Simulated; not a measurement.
# 216-atom supercell of zincblende SiC, part 2 of 3

unnamed code, PAW. The steps go on from the part before.

### Step 3. HSE06 single point

Input file in.yaml:

```yaml
crystal:
  lattice:
    - [13.070560, 0.000000, 0.000000]
    - [0.000000, 13.070560, 0.000000]
    - [0.000000, 0.000000, 13.070560]
  atoms:
    - { symbol: Si, position: [0.000000, 0.000000, 0.000000] }
    - { symbol: Si, position: [0.000000, 0.000000, 0.333333] }
    - { symbol: Si, position: [0.000000, 0.000000, 0.666667] }
    - { symbol: Si, position: [0.000000, 0.333333, 0.000000] }
    # ... 212 atom lines left out here ...
  symmetry: { detect: false }
kpoints:
  mp_grid: { grid: [1, 1, 1], shift: [0.25, 0.25, 0.25] }
hamiltonian:
  xc: hse06
scf:
  occupations: { method: fermi_dirac, width: 0.01 }
output:
  forces: true
  eigenvalues: true
  populations: true
  eigenstates: { kpoints: [[0.25, 0.25, 0.25]], e_range: [-6.0, 6.0], localisation: true }
```

Run with:

```
$ dft run in.yaml --threads 8 --pin off --max-ram 118750MiB --runs-dir r --events-out ev --progress --plain --backend cuda --devices 0,
```

Output:

```text
Pseudopotentials: kind: paw
Functional definition: HSE06
  parameter a = 0.25
  parameter omega = 0.11/bohr
  exchange = pbe_x - a*pbe_x_sr(omega) + a*exact_x_sr(omega)
  correlation = pbe_c
Crystal: 216 atoms, lattice volume = 2232.968 Å³
Basis set: ecut = 420 eV, 43723 PW (Γ), exchange–correlation on 180×180×180 points (8 copies of the dense FFT grid, shifted against one another)
Bands: 648, of which v1, the nominal top of the filled ones, is band 432 counted from 1 (431 counted from 0)
Symmetry: 1 space group operations
k-points: 1
Non-local potential: Si, projectors of the file, l = 0: 2, l = 1: 2, l = 2: 2
Non-local potential: C, projectors of the file, l = 0: 2, l = 1: 2, l = 2: 1
PAW form: soft (Blöchl's): semilocal exchange-correlation on the pseudo side does not see the compensation charge
PAW frozen core: Si, regenerated for the run's functional, and the local potential with it (the file was generated under x = pbe(κ = 0.804, μ = 0.2195149727645171), c = pbe(β = 0.06672455060314922))
PAW frozen core: C, regenerated for the run's functional, and the local potential with it (the file was generated under x = pbe(κ = 0.804, μ = 0.2195149727645171), c = pbe(β = 0.06672455060314922))
PAW one-centre angular grid: Si, 110 points (default); XC on 64 Gauss nodes
PAW one-centre angular grid: C, 110 points (default); XC on 64 Gauss nodes
Initial density: superposition of atomic densities (neutral atoms: chi_scale 0, normalization atom), corrected by the library's trained network
Initial wavefunctions: pseudopotential atomic-orbital guess
Functional: x = pbe(κ = 0.804, μ = 0.2195149727645171), c = pbe(β = 0.06672455060314922), warm-up for x = pbe(κ = 0.804, μ = 0.2195149727645171) + 0.25 (exact − pbe) at short range (hse, ω = 0.20786987370883472 Å⁻¹), c = pbe(β = 0.06672455060314922); HSE06 as pw.x's `hse` composes it (authors' and Libxc's form: `xc: wpbeh`)
SCF iter   1: F=—  HF=-95812.476497 eV  |F-HF|=—  |Δ(HF+E_count)|=         —  Δρ=1.92e-3  dr2=7.53e-2  ethr=1.77e-3  ⟨swp⟩=20.0  Hψ=3508  notcnv=1
preconditioner: auto → none  [insulator: Δε(μ)=1.906 eV  Ē_g=11.950 eV  σ=0.010 eV  W_gap=1.00  n_scr=460 (ndim 8)  ℏωp=23.1 eV  f_vac=0.000  D(μ)=0.00/eV (n_scr^D=0)]
iter 2 solved again at ethr=4.63e-7 eV; its pass at ethr=8.72e-6 eV (dr2=4.00e-3 eV) is discarded
SCF iter   2: F=—  HF=-95812.487214 eV  |F-HF|=—  |Δ(HF+E_count)|=   1.07e-2  Δρ=6.29e-4  dr2=4.06e-3  ethr=4.63e-7  ⟨swp⟩=13.0  Hψ=3841  notcnv=0  defer=13
SCF iter   3: F=-95812.492745 eV  HF=-95812.491922 eV  |F-HF|=8.23e-4  |Δ(HF+E_count)|=   4.71e-3  Δρ=2.05e-4  dr2=3.04e-4  ethr=4.63e-7  ⟨swp⟩=20.0  Hψ=1507  notcnv=1  defer=1
SCF 1 stopped early in 3 iterations: F = -95812.492745 eV  dr2 = 3.04e-4
Initial density: handed on by an earlier stage of this run
Initial wavefunctions: those handed on with the density
Functional: x = pbe(κ = 0.804, μ = 0.2195149727645171) + 0.25 (exact − pbe) at short range (hse, ω = 0.20786987370883472 Å⁻¹), c = pbe(β = 0.06672455060314922); HSE06 as pw.x's `hse` composes it (authors' and Libxc's form: `xc: wpbeh`)
Exchange kernel: α = 0.2500, screened, ω = 0.2079 Å⁻¹, Wigner–Seitz truncation, v(0) = 1002.8684 eV·Å³, q-mesh 1×1×1, nearest image of the exchange supercell L = 13.07 Å, pair-density grid 64×64×64, without the augmentation charges, whose exchange is taken in its separable form (sized by the pseudopotential files, 90×90×90 at the most)
Frozen-core exchange: fock
SCF iter   1: F=—  HF=-95881.450384 eV  |F-HF|=—  |Δ(HF+E_count)|=         —  Δρ=5.60e-3  dr2=4.17e-1  ethr=3.51e-7  ⟨swp⟩=13.0  Hψ=3983  notcnv=0
preconditioner: auto → none  [insulator: Δε(μ)=2.798 eV  Ē_g=13.711 eV  σ=0.010 eV  W_gap=1.00  n_scr=460 (ndim 8)  ℏωp=23.1 eV  f_vac=0.000  D(μ)=0.00/eV (n_scr^D=0)]
SCF iter   2: F=—  HF=-95881.289523 eV  |F-HF|=—  |Δ(HF+E_count)|=   1.61e-1  Δρ=2.57e-3  dr2=9.56e-2  ethr=3.51e-7  ⟨swp⟩=4.0  Hψ=2428  notcnv=0
SCF iter   3: F=—  HF=-95881.532811 eV  |F-HF|=—  |Δ(HF+E_count)|=   2.43e-1  Δρ=6.93e-4  dr2=1.18e-2  ethr=3.51e-7  ⟨swp⟩=6.0  Hψ=2686  notcnv=0
SCF iter   4: F=—  HF=-95881.529689 eV  |F-HF|=—  |Δ(HF+E_count)|=   3.12e-3  Δρ=2.56e-4  dr2=3.36e-3  ethr=3.51e-7  ⟨swp⟩=4.0  Hψ=1712  notcnv=0
SCF iter   5: F=—  HF=-95881.529139 eV  |F-HF|=—  |Δ(HF+E_count)|=   5.50e-4  Δρ=7.74e-5  dr2=1.29e-3  ethr=2.87e-7  ⟨swp⟩=4.0  Hψ=1391  notcnv=0
SCF iter   6: F=—  HF=-95881.532168 eV  |F-HF|=—  |Δ(HF+E_count)|=   3.03e-3  Δρ=1.09e-4  dr2=2.76e-4  ethr=1.11e-7  ⟨swp⟩=6.0  Hψ=1729  notcnv=0
SCF iter   7: F=-95881.532066 eV  HF=-95881.532090 eV  |F-HF|=2.42e-5  |Δ(HF+E_count)|=   7.74e-5  Δρ=3.67e-5  dr2=5.36e-5  ethr=2.99e-8  ⟨swp⟩=3.0  Hψ=1094  notcnv=0
SCF 2 stopped early in 7 iterations: F = -95881.532066 eV  dr2 = 5.36e-5
  Residual-converged pass: ⟨swp⟩=4.0  Hψ=1811  notcnv=0  max |occ|·‖R‖ = 5.8e-6 eV (tolerance 6.7e-6 eV)  dr2=5.22e-5  dr2_onsite=3.82e-7  max |Δocc| = 0.0e0
hybrid outer 1: dexx = +2.906e-1 eV, tail = 1.64e-4 eV
SCF iter   1: F=—  HF=-95881.529841 eV  |F-HF|=—  |Δ(HF+E_count)|=         —  Δρ=1.43e-5  dr2=2.65e-5  ethr=9.47e-8  ⟨swp⟩=11.0  Hψ=1845  notcnv=0
preconditioner: auto → none  [insulator: Δε(μ)=2.830 eV  Ē_g=13.720 eV  σ=0.010 eV  W_gap=1.00  n_scr=460 (ndim 8)  ℏωp=23.1 eV  f_vac=0.000  D(μ)=0.00/eV (n_scr^D=0)]
SCF iter   2: F=—  HF=-95881.529838 eV  |F-HF|=—  |Δ(HF+E_count)|=   3.08e-6  Δρ=5.11e-6  dr2=2.63e-6  ethr=2.88e-9  ⟨swp⟩=3.0  Hψ=1274  notcnv=0
SCF iter   3: F=—  HF=-95881.529839 eV  |F-HF|=—  |Δ(HF+E_count)|=   5.66e-7  Δρ=4.63e-6  dr2=3.79e-7  ethr=2.90e-10  ⟨swp⟩=11.0  Hψ=1651  notcnv=0  defer=6
SCF iter   4: F=-95881.529838 eV  HF=-95881.529838 eV  |F-HF|=1.87e-8  |Δ(HF+E_count)|=   6.67e-8  Δρ=2.24e-6  dr2=3.92e-8  ethr=3.79e-11  ⟨swp⟩=6.0  Hψ=1616  notcnv=0
SCF 3 converged in 4 iterations: F = -95881.529838 eV  dr2 = 3.92e-8
  Residual-converged pass: ⟨swp⟩=3.0  Hψ=1082  notcnv=0  max |occ|·‖R‖ = 4.6e-6 eV (tolerance 4.6e-6 eV)  dr2=3.86e-8  dr2_onsite=1.27e-9  max |Δocc| = 0.0e0
[... from here the SCF cycle lines were not kept, up to the last twenty ...]
hybrid outer 2: dexx = +1.258e-6 eV, tail = 8.48e-8 eV, Δε = 8.56e-4 eV (about 2.97e-5 eV left of the loop's levels), ΔF = 2.25e-3 eV/Å (tail 3.12e-4)
NSCF: frozen V_eff on 1 k-points
hybrid SCF converged: 2 outer / 11 inner (+3 warm-up), last move |dexx| = 1.26e-6 eV, tail = 8.48e-8 eV
Stability not checked: this state was not tested for a lower state beside it, because the functional holds exact exchange (a hybrid, or Hartree-Fock), whose exchange loop this test does not read (fock_operator; see scf.lower_state_search)
Free energy (F): -95881.529839 eV
Harris-Foulkes:  -95881.529839 eV  (|F-HF|=1.87e-8)
Internal energy: -95881.529839 eV  (E = F + TS)
E sigma→0 (E₀):  -95881.529839 eV
Fermi energy:    10.189800 eV
--- Per-component energies (eV) ---
  E_band       = 2072.027619
  E_kinetic    = 14658.516204
  E_local      = -11148.792635  (includes V_loc(G=0)·N_el)
  E_nonlocal   = 5462.413612
  E_hartree    = 3468.881994
  E_xc         = -9258.778604
  E_vxc        = -9543.063765  (∫ρ·V_xc dr)
  E_exx        = -1641.811858  (= α·E_x^exact, valence–valence)
  E_paw        = -66648.972624  (= ΣΔE_a)
  E_vpaw       = -1011.191543  (= ΣTr[D̂ρ^β])
  E_aug_tail   = 0.001157  (compensation charges beyond the density's cutoff)
  E_ewald      = -30764.742995
  E_core_change = -8.244135  (= ΣΔE_core)
  E_smearing   = -0.000000  (= −TS)
  E_closure    = 0.000044  (closes the sum)
  Σ components = -95881.529839   (vs F -95881.529839, Δ=0.00e0)
--- Forces (eV/Å), atoms counted from 1 ---
  atom   1  Si    -0.00417020    -0.00416277    -0.00413930
  atom   2  Si    -0.00406223    -0.00413735    -0.00382968
  atom   3  Si    -0.00416095    -0.00407762    -0.00435776
  atom   4  Si    -0.00416563    -0.00385310    -0.00419733
  atom   5  Si    -0.00405328    -0.00390019    -0.00381562
  atom   6  Si    -0.00416922    -0.00388924    -0.00432290
  atom   7  Si    -0.00413504    -0.00433485    -0.00414373
  atom   8  Si    -0.00401092    -0.00429807    -0.00388845
  atom   9  Si    -0.00414377    -0.00434343    -0.00430048
  atom  10  Si    -0.00382288    -0.00416978    -0.00405805
  atom  11  Si    -0.00385534    -0.00415878    -0.00383059
  atom  12  Si    -0.00383835    -0.00408774    -0.00444950
  atom  13  Si    -0.00382687    -0.00383100    -0.00410037
  atom  14  Si    -0.00383866    -0.00386722    -0.00381373
  atom  15  Si    -0.00383686    -0.00389828    -0.00441693
  atom  16  Si    -0.00385129    -0.00433392    -0.00402425
  atom  17  Si    -0.00386559    -0.00430630    -0.00390007
  atom  18  Si    -0.00385562    -0.00434784    -0.00440776
  atom  19  Si    -0.00432871    -0.00413167    -0.00414934
  atom  20  Si    -0.00442707    -0.00411925    -0.00384761
  atom  21  Si    -0.00433060    -0.00407545    -0.00433501
  atom  22  Si    -0.00434025    -0.00386190    -0.00419868
  atom  23  Si    -0.00443208    -0.00391120    -0.00382328
  atom  24  Si    -0.00433175    -0.00391684    -0.00431064
  atom  25  Si    -0.00435505    -0.00431818    -0.00414922
  atom  26  Si    -0.00445468    -0.00430695    -0.00389538
  atom  27  Si    -0.00432805    -0.00435735    -0.00428617
  atom  28  Si    -0.00435980    -0.00436790    -0.00411845
  atom  29  Si    -0.00427425    -0.00439749    -0.00379692
  atom  30  Si    -0.00435803    -0.00434418    -0.00442015
  atom  31  Si    -0.00435021    -0.00405608    -0.00410069
  atom  32  Si    -0.00423822    -0.00405863    -0.00386314
  atom  33  Si    -0.00436245    -0.00411860    -0.00437226
  atom  34  Si    -0.00435024    -0.00393090    -0.00404825
  atom  35  Si    -0.00425514    -0.00387494    -0.00387310
  atom  36  Si    -0.00435511    -0.00385250    -0.00440537
  atom  37  Si    -0.00403549    -0.00435198    -0.00412760
  atom  38  Si    -0.00414205    -0.00438594    -0.00380828
  atom  39  Si    -0.00405260    -0.00435102    -0.00439558
  atom  40  Si    -0.00407684    -0.00406715    -0.00410285
  atom  41  Si    -0.00418024    -0.00408996    -0.00386761
  atom  42  Si    -0.00406504    -0.00415670    -0.00435613
  atom  43  Si    -0.00406798    -0.00389217    -0.00406375
  atom  44  Si    -0.00418877    -0.00385776    -0.00389182
  atom  45  Si    -0.00406900    -0.00384607    -0.00438428
  atom  46  Si    -0.00393013    -0.00436781    -0.00421099
  atom  47  Si    -0.00392014    -0.00439738    -0.00381240
  atom  48  Si    -0.00392487    -0.00434024    -0.00430891
  atom  49  Si    -0.00391647    -0.00408333    -0.00422208
  atom  50  Si    -0.00390250    -0.00410594    -0.00385655
  atom  51  Si    -0.00390925    -0.00414420    -0.00425632
  atom  52  Si    -0.00391203    -0.00388377    -0.00416595
  atom  53  Si    -0.00389981    -0.00383205    -0.00388099
  atom  54  Si    -0.00390228    -0.00384410    -0.00428407
  atom  55  Si    -0.00429924    -0.00419437    -0.00427011
  atom  56  Si    -0.00430164    -0.00410308    -0.00414971
  atom  57  Si    -0.00438224    -0.00412297    -0.00391378
  atom  58  Si    -0.00428904    -0.00384208    -0.00430769
  atom  59  Si    -0.00428910    -0.00389279    -0.00410090
  atom  60  Si    -0.00439066    -0.00385682    -0.00392723
  atom  61  Si    -0.00427676    -0.00431124    -0.00431574
  atom  62  Si    -0.00428090    -0.00431528    -0.00416497
  atom  63  Si    -0.00439398    -0.00435532    -0.00385009
  atom  64  Si    -0.00411573    -0.00416518    -0.00429648
  atom  65  Si    -0.00413453    -0.00409783    -0.00413828
  atom  66  Si    -0.00401495    -0.00410691    -0.00390500
  atom  67  Si    -0.00411383    -0.00384246    -0.00431460
  atom  68  Si    -0.00412448    -0.00391755    -0.00409300
  atom  69  Si    -0.00402391    -0.00387703    -0.00391747
  atom  70  Si    -0.00416402    -0.00430325    -0.00433291
  atom  71  Si    -0.00415209    -0.00433784    -0.00415585
  atom  72  Si    -0.00403836    -0.00434918    -0.00384435
  atom  73  Si    -0.00392110    -0.00414747    -0.00438347
  atom  74  Si    -0.00390918    -0.00407911    -0.00404444
  atom  75  Si    -0.00392237    -0.00409991    -0.00389993
  atom  76  Si    -0.00392249    -0.00389032    -0.00441466
  atom  77  Si    -0.00391753    -0.00392886    -0.00399265
  atom  78  Si    -0.00393107    -0.00387710    -0.00392920
  atom  79  Si    -0.00389959    -0.00430009    -0.00443680
  atom  80  Si    -0.00388866    -0.00432650    -0.00403134
  atom  81  Si    -0.00390378    -0.00435102    -0.00386754
  atom  82  Si    -0.00411260    -0.00440264    -0.00434566
  atom  83  Si    -0.00410342    -0.00437405    -0.00404953
  atom  84  Si    -0.00420854    -0.00434028    -0.00393866
  atom  85  Si    -0.00406075    -0.00405742    -0.00439939
  atom  86  Si    -0.00406799    -0.00411134    -0.00404520
  atom  87  Si    -0.00419372    -0.00410232    -0.00389416
  atom  88  Si    -0.00407387    -0.00389407    -0.00436308
  atom  89  Si    -0.00406791    -0.00382760    -0.00409386
  atom  90  Si    -0.00418723    -0.00389115    -0.00386915
  atom  91  Si    -0.00382964    -0.00438268    -0.00425655
  atom  92  Si    -0.00384718    -0.00437223    -0.00413662
  atom  93  Si    -0.00381645    -0.00434218    -0.00394114
  atom  94  Si    -0.00384459    -0.00403222    -0.00429190
  atom  95  Si    -0.00385067    -0.00411588    -0.00416495
  atom  96  Si    -0.00384565    -0.00410664    -0.00387421
  atom  97  Si    -0.00385381    -0.00391580    -0.00426885
  atom  98  Si    -0.00386520    -0.00384379    -0.00420572
  atom  99  Si    -0.00383494    -0.00388927    -0.00386234
  atom 100  Si    -0.00438426    -0.00438356    -0.00436165
  atom 101  Si    -0.00439132    -0.00437095    -0.00404216
  atom 102  Si    -0.00430222    -0.00433930    -0.00392717
  atom 103  Si    -0.00442189    -0.00407337    -0.00440198
  atom 104  Si    -0.00440272    -0.00415430    -0.00404008
  atom 105  Si    -0.00430919    -0.00412549    -0.00388683
  atom 106  Si    -0.00441420    -0.00385919    -0.00438283
  atom 107  Si    -0.00440369    -0.00382621    -0.00408950
  atom 108  Si    -0.00430082    -0.00386574    -0.00386177
  atom 109  C      0.00429267     0.00422583     0.00432906
  atom 110  C      0.00440115     0.00426170     0.00396329
  atom 111  C      0.00421431     0.00432427     0.00402276
  atom 112  C      0.00433377     0.00400296     0.00427051
  atom 113  C      0.00443432     0.00390476     0.00397719
  atom 114  C      0.00422688     0.00390307     0.00407980
  atom 115  C      0.00435789     0.00410522     0.00433379
  atom 116  C      0.00445935     0.00415577     0.00388027
  atom 117  C      0.00423241     0.00409650     0.00412029
  atom 118  C      0.00397369     0.00423191     0.00440331
  atom 119  C      0.00390438     0.00427544     0.00392980
  atom 120  C      0.00401094     0.00433732     0.00399926
  atom 121  C      0.00395094     0.00399616     0.00436423
  atom 122  C      0.00388075     0.00390539     0.00390828
  atom 123  C      0.00400378     0.00388110     0.00405376
  atom 124  C      0.00391986     0.00409581     0.00442236
  atom 125  C      0.00385587     0.00415836     0.00381426
  atom 126  C      0.00397727     0.00412132     0.00408899
  atom 127  C      0.00405471     0.00425760     0.00422450
  atom 128  C      0.00402730     0.00429788     0.00400592
  atom 129  C      0.00409784     0.00434991     0.00409746
  atom 130  C      0.00404206     0.00392806     0.00416045
  atom 131  C      0.00401017     0.00385294     0.00402912
  atom 132  C      0.00410559     0.00386611     0.00414240
  atom 133  C      0.00405185     0.00414059     0.00421230
  atom 134  C      0.00402389     0.00418289     0.00393777
  atom 135  C      0.00411596     0.00411741     0.00418284
  atom 136  C      0.00416549     0.00412698     0.00437786
  atom 137  C      0.00419420     0.00406549     0.00396032
  atom 138  C      0.00412726     0.00411105     0.00398742
  atom 139  C      0.00416605     0.00440544     0.00439843
  atom 140  C      0.00419493     0.00436399     0.00384548
  atom 141  C      0.00410180     0.00429900     0.00408364
  atom 142  C      0.00415588     0.00379759     0.00444388
  atom 143  C      0.00418829     0.00389823     0.00386366
  atom 144  C      0.00410589     0.00391486     0.00402524
  atom 145  C      0.00432996     0.00409643     0.00427594
  atom 146  C      0.00423213     0.00405722     0.00399340
  atom 147  C      0.00441288     0.00410472     0.00405894
  atom 148  C      0.00426857     0.00436346     0.00428168
  atom 149  C      0.00417784     0.00433122     0.00390406
  atom 150  C      0.00439943     0.00427975     0.00414668
  atom 151  C      0.00430644     0.00385545     0.00433190
  atom 152  C      0.00420831     0.00394835     0.00390277
  atom 153  C      0.00440206     0.00395125     0.00409718
  atom 154  C      0.00382842     0.00408587     0.00419738
  atom 155  C      0.00390174     0.00403748     0.00404625
  atom 156  C      0.00379238     0.00411153     0.00408822
  atom 157  C      0.00389428     0.00438830     0.00418065
  atom 158  C      0.00395214     0.00434733     0.00397451
  atom 159  C      0.00383157     0.00429783     0.00417254
  atom 160  C      0.00385913     0.00386174     0.00425243
  atom 161  C      0.00393894     0.00394792     0.00395455
  atom 162  C      0.00380861     0.00392058     0.00412726
  atom 163  C      0.00419098     0.00421505     0.00424560
  atom 164  C      0.00415238     0.00431274     0.00419827
  atom 165  C      0.00412672     0.00428567     0.00388329
  atom 166  C      0.00420787     0.00399135     0.00418720
  atom 167  C      0.00415001     0.00387021     0.00424299
  atom 168  C      0.00412918     0.00396745     0.00389496
  atom 169  C      0.00419819     0.00412790     0.00414803
  atom 170  C      0.00413791     0.00413869     0.00418319
  atom 171  C      0.00411188     0.00408020     0.00400029
  atom 172  C      0.00424998     0.00424439     0.00416741
  atom 173  C      0.00432332     0.00434384     0.00431413
  atom 174  C      0.00441546     0.00429946     0.00385098
  atom 175  C      0.00419924     0.00392615     0.00411812
  atom 176  C      0.00430946     0.00384082     0.00435592
  atom 177  C      0.00440196     0.00391581     0.00384904
  atom 178  C      0.00418005     0.00415039     0.00407958
  atom 179  C      0.00429322     0.00415512     0.00431112
  atom 180  C      0.00438549     0.00410419     0.00394147
  atom 181  C      0.00389231     0.00424179     0.00413839
  atom 182  C      0.00386213     0.00432581     0.00438609
  atom 183  C      0.00378533     0.00429565     0.00380226
  atom 184  C      0.00391773     0.00392000     0.00409343
  atom 185  C      0.00387383     0.00384950     0.00446197
  atom 186  C      0.00380924     0.00393967     0.00378574
  atom 187  C      0.00395782     0.00416952     0.00405029
  atom 188  C      0.00389609     0.00414316     0.00440495
  atom 189  C      0.00383501     0.00410375     0.00388119
  atom 190  C      0.00439715     0.00407524     0.00418969
  atom 191  C      0.00431459     0.00406674     0.00432198
  atom 192  C      0.00421465     0.00413087     0.00381433
  atom 193  C      0.00446522     0.00441130     0.00409973
  atom 194  C      0.00433410     0.00430738     0.00432832
  atom 195  C      0.00425084     0.00435057     0.00389950
  atom 196  C      0.00442761     0.00384932     0.00415719
  atom 197  C      0.00432492     0.00394437     0.00426590
  atom 198  C      0.00422566     0.00384860     0.00390981
  atom 199  C      0.00391801     0.00409307     0.00422122
  atom 200  C      0.00395633     0.00408020     0.00424921
  atom 201  C      0.00402745     0.00413015     0.00385913
  atom 202  C      0.00385758     0.00439484     0.00412994
  atom 203  C      0.00391303     0.00429596     0.00422596
  atom 204  C      0.00398575     0.00433571     0.00397298
  atom 205  C      0.00388578     0.00383926     0.00418470
  atom 206  C      0.00392576     0.00396284     0.00419067
  atom 207  C      0.00399988     0.00386463     0.00395767
  atom 208  C      0.00400884     0.00404618     0.00412492
  atom 209  C      0.00406211     0.00406686     0.00442943
  atom 210  C      0.00408526     0.00410616     0.00376866
  atom 211  C      0.00399981     0.00436346     0.00403676
  atom 212  C      0.00407187     0.00427969     0.00445450
  atom 213  C      0.00410209     0.00432433     0.00383862
  atom 214  C      0.00402250     0.00391266     0.00408301
  atom 215  C      0.00407221     0.00398136     0.00438445
  atom 216  C      0.00409690     0.00389512     0.00386211
  max |Σ_I F_I| component: 1.43e-4 eV/Å
--- Band table (eV) ---
  k-point 0: bands = [... 420 lower levels ..., "8.1454", "8.1454", "8.2193", "8.2193", "8.4236", "8.4236", "8.4236", "8.6495", "8.6495", "8.6496", "8.7770", "8.7770", "11.6067", "11.6067", "11.6067", "12.2702", "12.2702", "12.2702", "12.8989", "12.8989", "12.8989", "12.8989", "12.8989", "12.8989", ... 204 higher levels ...]
--- Löwdin populations: 216 sites ---
  site symbol       q [e]
     0     Si      2.9146
     1     Si      2.9146
[... 214 atoms left out ...]
  spilling = 0.010055 (of n_electrons = 864.000000)
```

It took 5.2 min on 1 × NVIDIA GB300 Max-Q with 8 threads of Arm Neoverse-V2, shared host; peak host memory 9.6 GiB.

Top filled level 8.777 eV, lowest empty level 11.607 eV: 2.83 eV apart at the single k point (¼, ¼, ¼).

The states next to the gap (eigenstates.tsv), from the top filled level:

| level (eV) | spin | filling | atoms sharing it | main element | its share | largest atom |
| --- | --- | --- | --- | --- | --- | --- |
| -0.13 | both | 2.00 | 143.7 | C | 0.77 | – |
| -0.13 | both | 2.00 | 147.4 | C | 0.77 | – |
| -0.13 | both | 2.00 | 144.1 | C | 0.77 | – |
| 0.00 | both | 2.00 | 164.6 | C | 0.78 | – |
| 0.00 | both | 2.00 | 164.6 | C | 0.78 | – |
| 2.83 | both | 0.00 | 203.7 | Si | 0.62 | – |
| 2.83 | both | 0.00 | 203.8 | Si | 0.62 | – |
| 2.83 | both | 0.00 | 203.8 | Si | 0.62 | – |

(Continued in part 3 of 3.)
